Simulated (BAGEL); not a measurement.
**ROHF/cc-pVTZ (density fitting with qzvpp-jkfit) run of GeH3S (SMILES [S][GeH3])**

Aim: the vertical doublet–quartet gap of GeH3S at ROHF/cc-pVTZ (density fitting with qzvpp-jkfit), from 2 runs. 

The results are computed with BAGEL 1.2.2.

1 further run of the same task is left out (set aside as unsound or not needed).

## 1. Starting point

GeH3S has 5 atoms, charge 0, and is taken as a doublet. SMILES: `[S][GeH3]`. The coordinates come from a PBE0-D4/def2-TZVP relaxation.

Bond lengths: S1–Ge2 2.210 Å, Ge2–H3 1.536 Å, Ge2–H4 1.538 Å, Ge2–H5 1.536 Å. Angles: S1–Ge2–H3 110.7°, S1–Ge2–H4 104.4°, S1–Ge2–H5 110.7°, H3–Ge2–H4 110.3°, H3–Ge2–H5 110.4°, H4–Ge2–H5 110.3°.

## 2. A single-point energy at ROHF/cc-pVTZ (density fitting with qzvpp-jkfit)

Contents of job.json:

```json
{ "bagel" : [

{
  "title" : "molecule",
  "basis" : "cc-pvtz.json",
  "df_basis" : "qzvpp-jkfit",
  "angstrom" : "true",
  "geometry" : [
    { "atom" : "S", "xyz" : [       1.402000,      -0.324400,       1.480500 ] },
    { "atom" : "Ge", "xyz" : [      -0.107800,       0.003300,      -0.099700 ] },
    { "atom" : "H", "xyz" : [      -1.018500,       1.187500,       0.257300 ] },
    { "atom" : "H", "xyz" : [       0.717800,       0.325900,      -1.356400 ] },
    { "atom" : "H", "xyz" : [      -0.943600,      -1.265900,      -0.323200 ] }
  ]
},

{ "title" : "rohf", "nopen" : 1 },

{ "title" : "print", "file" : "orbitals.molden", "orbitals" : "true" }

]}
```

The basis set cc-pVTZ is read from a file made from the Basis Set Exchange's data (not shown).

On the command line:

```sh
$ BAGEL_NUM_THREADS=1 BAGEL job.json > job.out
```

Output:

```text
* using 1 threads per process

  ===============================================================
  ===============================================================

  *** Geometry ***

  { "atom" : "S", "xyz" : [      2.649396,     -0.613027,      2.797740 ] },
  { "atom" : "Ge", "xyz" : [     -0.203712,      0.006236,     -0.188406 ] },
  { "atom" : "H", "xyz" : [     -1.924686,      2.244050,      0.486227 ] },
  { "atom" : "H", "xyz" : [      1.356445,      0.615862,     -2.563225 ] },
  { "atom" : "H", "xyz" : [     -1.783146,     -2.392204,     -0.610759 ] },

  Number of auxiliary basis functions:      448

  Since a DF basis is specified, we compute 2- and 3-index integrals:
    o Being stored without compression. Storage requirement is 0.051 GB

  Number of basis functions:      119
  Number of electrons      :       51

    * METHOD: MOLECULE                             0.30

  *** Open-shell HF ***

  === Nuclear Repulsion ===
   164.5744073843

      * DIIS with orbital gradients will be used.

  === ROHF iteration (cc-pvtz.json) ===
      0      -2474.58758492          0.01739457           0.20
      1      -2474.66622879          0.00825142           0.20
      2      -2474.68566996          0.00314975           0.20
      3      -2474.68891241          0.00123983           0.20
      4      -2474.68963317          0.00032395           0.20
      5      -2474.68970387          0.00008481           0.20
      6      -2474.68971172          0.00003391           0.20
      7      -2474.68971324          0.00002298           0.20
      8      -2474.68971464          0.00001278           0.20
      9      -2474.68971513          0.00000489           0.20
     10      -2474.68971518          0.00000257           0.20
     11      -2474.68971519          0.00000120           0.20
     12      -2474.68971520          0.00000050           0.20
     13      -2474.68971520          0.00000020           0.20
     14      -2474.68971520          0.00000007           0.20
     15      -2474.68971520          0.00000004           0.20
     16      -2474.68971520          0.00000002           0.20
     17      -2474.68971520          0.00000001           0.20
     18      -2474.68971520          0.00000001           0.20
     19      -2474.68971520          0.00000001           0.20
     20      -2474.68971520          0.00000001           0.19
    * SCF iteration converged.

    * S^2 (ROHF) is 0.7500

    * Permanent dipole moment:
           (    0.402883,    -0.077597,     0.379979) a.u.

    * METHOD: ROHF                                 4.48

    * METHOD: PRINT                                0.04

  ===============================================================
```

It took 5.1 s on 1 thread of Arm Neoverse V1, shared host; peak memory 0.16 GiB.

## 3. The quartet at the same level

Contents of hf.json:

```json
{ "bagel": [

{
  "title": "molecule",
  "basis": "cc-pvtz.json",
  "df_basis": "qzvpp-jkfit",
  "angstrom": true,
  "geometry": [
    { "atom": "S", "xyz": [    1.402000,   -0.324400,    1.480500 ] },
    { "atom": "Ge", "xyz": [   -0.107800,    0.003300,   -0.099700 ] },
    { "atom": "H", "xyz": [   -1.018500,    1.187500,    0.257300 ] },
    { "atom": "H", "xyz": [    0.717800,    0.325900,   -1.356400 ] },
    { "atom": "H", "xyz": [   -0.943600,   -1.265900,   -0.323200 ] }
  ]
},
{
  "title": "rohf",
  "nopen": 3
},
{
  "title": "print",
  "file": "orbitals.molden",
  "orbitals": true
}

]}
```

The basis set cc-pVTZ is read from a file made from the Basis Set Exchange's data (not shown).

On the command line:

```sh
$ BAGEL_NUM_THREADS=1 BAGEL hf.json > hf.out
```

Output:

```text
* using 1 threads per process

  ===============================================================
  ===============================================================

  *** Geometry ***

  { "atom" : "S", "xyz" : [      2.649396,     -0.613027,      2.797740 ] },
  { "atom" : "Ge", "xyz" : [     -0.203712,      0.006236,     -0.188406 ] },
  { "atom" : "H", "xyz" : [     -1.924686,      2.244050,      0.486227 ] },
  { "atom" : "H", "xyz" : [      1.356445,      0.615862,     -2.563225 ] },
  { "atom" : "H", "xyz" : [     -1.783146,     -2.392204,     -0.610759 ] },

  Number of auxiliary basis functions:      448

  Since a DF basis is specified, we compute 2- and 3-index integrals:
    o Being stored without compression. Storage requirement is 0.051 GB

  Number of basis functions:      119
  Number of electrons      :       51

    * METHOD: MOLECULE                             0.30

  *** Open-shell HF ***

  === Nuclear Repulsion ===
   164.5744073843

      * DIIS with orbital gradients will be used.

  === ROHF iteration (cc-pvtz.json) ===
      0      -2474.39393414          0.01356483           0.20
      1      -2474.45843212          0.00668206           0.20
      2      -2474.48289964          0.00341636           0.20
      3      -2474.48971871          0.00168114           0.19
      4      -2474.49262816          0.00044922           0.20
      5      -2474.49301400          0.00012014           0.20
      6      -2474.49304030          0.00007383           0.20
      7      -2474.49305293          0.00004829           0.20
      8      -2474.49306031          0.00003044           0.20
      9      -2474.49306867          0.00002007           0.20
     10      -2474.49307185          0.00001092           0.20
     11      -2474.49307284          0.00000373           0.20
     12      -2474.49307038          0.00000205           0.20
     13      -2474.49307027          0.00000136           0.21
     14      -2474.49307034          0.00000096           0.20
     15      -2474.49307029          0.00000040           0.20
     16      -2474.49307036          0.00000014           0.20
     17      -2474.49307037          0.00000005           0.20
     18      -2474.49307039          0.00000003           0.20
     19      -2474.49307038          0.00000002           0.20
     20      -2474.49307038          0.00000001           0.20
     21      -2474.49307039          0.00000001           0.20
    * SCF iteration converged.

    * S^2 (ROHF) is 3.7500

    * Permanent dipole moment:
           (   -0.815355,     0.163668,    -0.797430) a.u.

    * METHOD: ROHF                                 4.67

    * METHOD: PRINT                                0.04

  ===============================================================
```

Wall time 5.4 s (1 thread of Arm Neoverse V1, shared host); peak memory 0.16 GiB.

## 4. Outcome

At ROHF/cc-pVTZ (density fitting with qzvpp-jkfit):

```
                                        quantity           value
                           doublet: total energy  -2474.68972 Eh
                          doublet: dipole moment          1.42 D
                                   doublet: ⟨S²⟩           0.750
                           quartet: total energy  -2474.49307 Eh
                          quartet: dipole moment          2.93 D
                                   quartet: ⟨S²⟩           3.750
vertical energy of the quartet above the doublet        5.351 eV
```

**Reading.** At this shape the quartet lies 5.35 eV (516 kJ/mol) above the doublet.
